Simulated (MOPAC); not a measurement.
# ZrH2IO2F (SMILES [OH][Zr]([OH])([F])[I]) at PM6-D3H4

What is the adiabatic ionisation energy of ZrH2IO2F at PM6-D3H4? 

The calculation is run with MOPAC 23.2.5.

### Step 1. The structure to begin with

ZrH2IO2F: 7 atoms, total charge 0, spin state singlet. As SMILES, `[OH][Zr]([OH])([F])[I]`. All atoms were displaced at random from a relaxed shape. The run starts from this shape.

Bond lengths: O1–Zr2 1.875 Å, Zr2–O3 1.900 Å, Zr2–F4 1.881 Å, Zr2–I5 2.766 Å, O1–H6 0.952 Å, O3–H7 0.949 Å. Angles: O1–Zr2–O3 111.3°, O1–Zr2–F4 109.4°, O1–Zr2–I5 109.3°, O3–Zr2–F4 109.0°, O3–Zr2–I5 108.4°, F4–Zr2–I5 109.5°, Zr2–O1–H6 171.2°, Zr2–O3–H7 169.2°.

### Step 2. A structure relaxation at PM6-D3H4

File run.mop:

```
pm6-d3h4 disp mullik bonds gnorm=0.01 cycles=300 charge=0 ef aux(precision=9) threads=1
FH2IO2Zr charge 0
[OH][Zr]([OH])([F])[I]
O      0.263178     1.116121     1.226076
Zr    -0.031671    -0.400667     0.163137
O      0.441822    -0.077534    -1.648271
F      0.996450    -1.832847     0.817903
I     -2.712880    -1.073448     0.255903
H      0.410646     1.960647     1.639227
H      0.697300     0.253316    -2.499896
```

The run is started by

```console
$ mopac run.mop
```

run.out:

```text
MOPAC v23.2.5
PM6-D3H4 CALCULATION RESULTS
[...]
 *  GNORM      - EXIT WHEN GRADIENT NORM DROPS BELOW 0.010
[...]
           Empirical Formula: H2 O2 Zr F I  =     7 atoms
      MOLECULAR POINT GROUP   :   C1
[...]
 CYCLE:     1 TIME:   0.008 TIME LEFT:  2.00D  GRAD.:    83.980 HEAT: -306.1448
[...]
 CYCLE:    43 TIME:   0.004 TIME LEFT:  2.00D  GRAD.:     0.009 HEAT: -311.4689
[...]
     SCF FIELD WAS ACHIEVED
[...]
                              SUM =       -311.46891 KCAL/MOL = FINAL HEAT OF FORMATION
          TOTAL ENERGY            =      -1396.99541 EV
          ELECTRONIC ENERGY       =      -3196.11779 EV
          CORE-CORE REPULSION     =       1799.12237 EV
          COSMO AREA              =        165.26 SQUARE ANGSTROMS
          COSMO VOLUME            =        186.36 CUBIC ANGSTROMS
          GRADIENT NORM           =          0.00915          =       0.00346 PER ATOM
          IONIZATION POTENTIAL    =          8.720855 EV
          HOMO LUMO ENERGIES (EV) =         -8.721 -0.726
          NO. OF FILLED LEVELS    =         16
          MOLECULAR WEIGHT        =        271.1375         POINT GROUP:  Cs
[...]
                             CARTESIAN COORDINATES
   1    O        0.279432302     1.165270942     1.261471964
   2   Zr        0.002159995    -0.366702589     0.142828077
   3    O        0.473722655    -0.063120156    -1.690435751
   4    F        1.043765797    -1.860787969     0.832812905
   5    I       -2.775012482    -1.089963118     0.260561008
   6    H        0.399640377     1.878922020     1.800304621
   7    H        0.686357043     0.065295429    -2.557798281
           Empirical Formula: H2 O2 Zr F I  =     7 atoms
      MOLECULAR POINT GROUP   :   Cs
[...]
              NET ATOMIC CHARGES AND DIPOLE CONTRIBUTIONS
  ATOM NO.   TYPE          CHARGE      No. of ELECS.   s-Pop       p-Pop       d-Pop
    1          O          -0.510562        6.5106     1.56622     4.94434
    2         Zr           1.290713        2.7093     0.24459     0.90919     1.55550
    3          O          -0.510588        6.5106     1.56621     4.94438
    4          F          -0.435253        7.4353     1.92279     5.51246
    5          I          -0.499675        7.4997     1.92129     5.57745     0.00094
    6          H           0.332687        0.6673     0.66731
    7          H           0.332678        0.6673     0.66732
 DIPOLE           X         Y         Z       TOTAL
 POINT-CHG.     4.380     4.637    -1.639     6.585
 HYBRID        -0.653    -0.734     0.263     1.017
 SUM            3.727     3.903    -1.377     5.569
[...]
 * JOB ENDED NORMALLY *
[...]
```

Wall time 0.2 s (1 thread of Arm Neoverse V2, shared host).

The path in brief:

| step | energy from the first frame kept (eV) | largest force (eV/Å) |
| --- | --- | --- |
| 0 | 0.0000 | 2.1813 |
| 2 | -0.1766 | 1.2096 |
| 4 | -0.1956 | 1.1195 |
| 6 | -0.2187 | 0.1575 |
| 8 | -0.2237 | 0.1482 |
| 10 | -0.2275 | 0.1080 |
| 12 | -0.2301 | 0.0808 |
| 14 | -0.2306 | 0.0241 |
| 16 | -0.2307 | 0.0137 |
| 18 | -0.2307 | 0.0175 |
| 20 | -0.2308 | 0.0124 |
| 22 | -0.2308 | 0.0072 |
| 24 | -0.2308 | 0.0099 |
| 26 | -0.2309 | 0.0053 |
| 28 | -0.2309 | 0.0029 |
| 30 | -0.2309 | 0.0055 |
| 32 | -0.2309 | 0.0020 |
| 34 | -0.2309 | 0.0007 |
| 36 | -0.2309 | 0.0004 |
| 38 | -0.2309 | 0.0004 |
| 40 | -0.2309 | 0.0004 |
| 42 | -0.2309 | 0.0002 |

After the run. Bond lengths: O1–Zr2 1.917 Å, Zr2–O3 1.917 Å, Zr2–F4 1.948 Å, Zr2–I5 2.872 Å, O1–H6 0.902 Å, O3–H7 0.902 Å. Angles: O1–Zr2–O3 113.3°, O1–Zr2–F4 109.2°, O1–Zr2–I5 108.5°, O3–Zr2–F4 109.2°, O3–Zr2–I5 108.5°, F4–Zr2–I5 108.0°, Zr2–O1–H6 178.9°, Zr2–O3–H7 178.9°.

### Step 3. The doublet cation: a geometry optimisation at PM6-D3H4

File input.mop:

```
PM6-D3H4 GNORM=0.05 UHF DOUBLET CHARGE=1 CYCLES=300 DISP THREADS=1 AUX(PRECISION=6)
optimise of FH2IO2Zr

O      0.279432 1     1.165271 1     1.261472 1
Zr     0.002160 1    -0.366703 1     0.142828 1
O      0.473723 1    -0.063120 1    -1.690436 1
F      1.043766 1    -1.860788 1     0.832813 1
I     -2.775012 1    -1.089963 1     0.260561 1
H      0.399640 1     1.878922 1     1.800305 1
H      0.686357 1     0.065295 1    -2.557798 1
```

The run is started by

```console
$ mopac input.mop
```

input.out:

```text
MOPAC v23.2.5
PM6-D3H4 CALCULATION RESULTS
[...]
 *  GNORM      - EXIT WHEN GRADIENT NORM DROPS BELOW 0.050
[...]
           Empirical Formula: H2 O2 Zr F I  =     7 atoms
      MOLECULAR POINT GROUP   :   Cs
[...]
 CYCLE:     1 TIME:   0.012 TIME LEFT:  2.00D  GRAD.:    89.314 HEAT: -120.6538
[...]
 CYCLE:    39 TIME:   0.004 TIME LEFT:  2.00D  GRAD.:     0.026 HEAT: -130.7161
[...]
     SCF FIELD WAS ACHIEVED
[...]
                              SUM =       -130.71605 KCAL/MOL = FINAL HEAT OF FORMATION
          TOTAL ENERGY            =      -1389.15811 EV
          ELECTRONIC ENERGY       =      -3167.27164 EV
          CORE-CORE REPULSION     =       1778.11353 EV
          COSMO AREA              =        169.88 SQUARE ANGSTROMS
          COSMO VOLUME            =        190.83 CUBIC ANGSTROMS
          GRADIENT NORM           =          0.02586          =       0.00978 PER ATOM
          IONIZATION POTENTIAL    =         14.116925 EV
          ALPHA SOMO LUMO (EV)    =        -15.003 -5.433
          BETA  SOMO LUMO (EV)    =        -14.117 -6.985
          NO. OF ALPHA ELECTRONS  =         16
          NO. OF BETA  ELECTRONS  =         15
          MOLECULAR WEIGHT        =        271.1375         POINT GROUP:  Cs
[...]
                             CARTESIAN COORDINATES
   1    O        0.146939640     1.183825768     1.313616233
   2   Zr        0.275856353    -0.310952809     0.138601654
   3    O        0.347015458    -0.093200470    -1.753370185
   4    F        0.905967808    -1.972619140     0.871970177
   5    I       -2.808508202    -1.087011878     0.255022302
   6    H        0.095911287     1.903849561     1.884955270
   7    H        0.393132464     0.008325462    -2.667107092
           Empirical Formula: H2 O2 Zr F I  =     7 atoms
      MOLECULAR POINT GROUP   :   Cs
[...]
              NET ATOMIC CHARGES AND DIPOLE CONTRIBUTIONS
  ATOM NO.   TYPE          CHARGE      No. of ELECS.   s-Pop       p-Pop       d-Pop
    1          O          -0.516036        6.5160     1.57648     4.93955
    2         Zr           1.567905        2.4321     0.19499     0.78469     1.45242
    3          O          -0.516183        6.5162     1.57646     4.93972
    4          F          -0.422839        7.4228     1.91909     5.50375
    5          I           0.174936        6.8251     1.96822     4.85574     0.00111
    6          H           0.356121        0.6439     0.64388
    7          H           0.356095        0.6439     0.64390
 DIPOLE           X         Y         Z       TOTAL
 POINT-CHG.     2.904     4.586    -1.711     5.691
 HYBRID        -0.064    -0.701     0.287     0.760
 SUM            2.839     3.884    -1.424     5.018
[...]
                    (S**2)  =    0.753970
[...]
 * JOB ENDED NORMALLY *
[...]
```

It took 0.22 s on 1 thread of Arm Neoverse V2, shared host.

Step by step:

| step | energy from the first frame kept (eV) | largest force (eV/Å) |
| --- | --- | --- |
| 0 | 0.0000 | 3.1547 |
| 2 | -0.0802 | 4.0470 |
| 4 | -0.2988 | 1.4627 |
| 6 | -0.3765 | 0.1964 |
| 8 | -0.3910 | 0.2752 |
| 10 | -0.4011 | 0.2280 |
| 12 | -0.4124 | 0.2471 |
| 14 | -0.4278 | 0.1516 |
| 16 | -0.4310 | 0.0483 |
| 18 | -0.4313 | 0.0377 |
| 20 | -0.4322 | 0.0768 |
| 22 | -0.4334 | 0.0633 |
| 24 | -0.4341 | 0.0339 |
| 26 | -0.4347 | 0.0353 |
| 28 | -0.4358 | 0.0283 |
| 30 | -0.4360 | 0.0168 |
| 32 | -0.4362 | 0.0114 |
| 34 | -0.4363 | 0.0141 |
| 36 | -0.4363 | 0.0025 |
| 38 | -0.4363 | 0.0009 |

After the run. Bond lengths: O1–Zr2 1.906 Å, Zr2–O3 1.906 Å, Zr2–F4 1.922 Å, Zr2–I5 3.183 Å, O1–H6 0.921 Å, O3–H7 0.921 Å. Angles: O1–Zr2–O3 121.7°, O1–Zr2–F4 117.7°, O1–Zr2–I5 95.9°, O3–Zr2–F4 117.7°, O3–Zr2–I5 95.8°, F4–Zr2–I5 95.3°, Zr2–O1–H6 179.3°, Zr2–O3–H7 179.2°.

### Step 4. What came out

Level: PM6-D3H4.

| quantity | value |
| --- | --- |
| run 1, PM6-D3H4: total energy at the end | -51.33863 Eh |
| run 1, PM6-D3H4: dipole moment | 5.57 D |
| run 1, PM6-D3H4: HOMO energy | -8.72 eV |
| run 1, PM6-D3H4: LUMO energy | -0.73 eV |
| run 1, PM6-D3H4: HOMO–LUMO gap | 8.00 eV |
| run 1, PM6-D3H4: dispersion energy | -2.86 kJ/mol |
| run 1, PM6-D3H4: heat of formation | -311.5 kcal/mol |
| doublet cation: total energy at the end | -51.05062 Eh |
| doublet cation: HOMO energy (over α and β) | -14.12 eV |
| doublet cation: LUMO energy (over α and β) | -6.99 eV |
| doublet cation: dispersion energy | -2.77 kJ/mol |
| doublet cation: heat of formation | -130.7 kcal/mol |
| doublet cation: ⟨S²⟩ | 0.754 |
| adiabatic ionisation energy (to the doublet cation, no zero-point term) | 7.838 eV |

What this shows: The adiabatic ionisation energy (to the doublet cation, no zero-point term) is 7.84 eV (181 kcal/mol). The optimisation (run 1, PM6-D3H4) took 42 steps and changed the energy by -0.231 eV. The optimisation (doublet cation) took 38 steps and changed the energy by -0.436 eV.
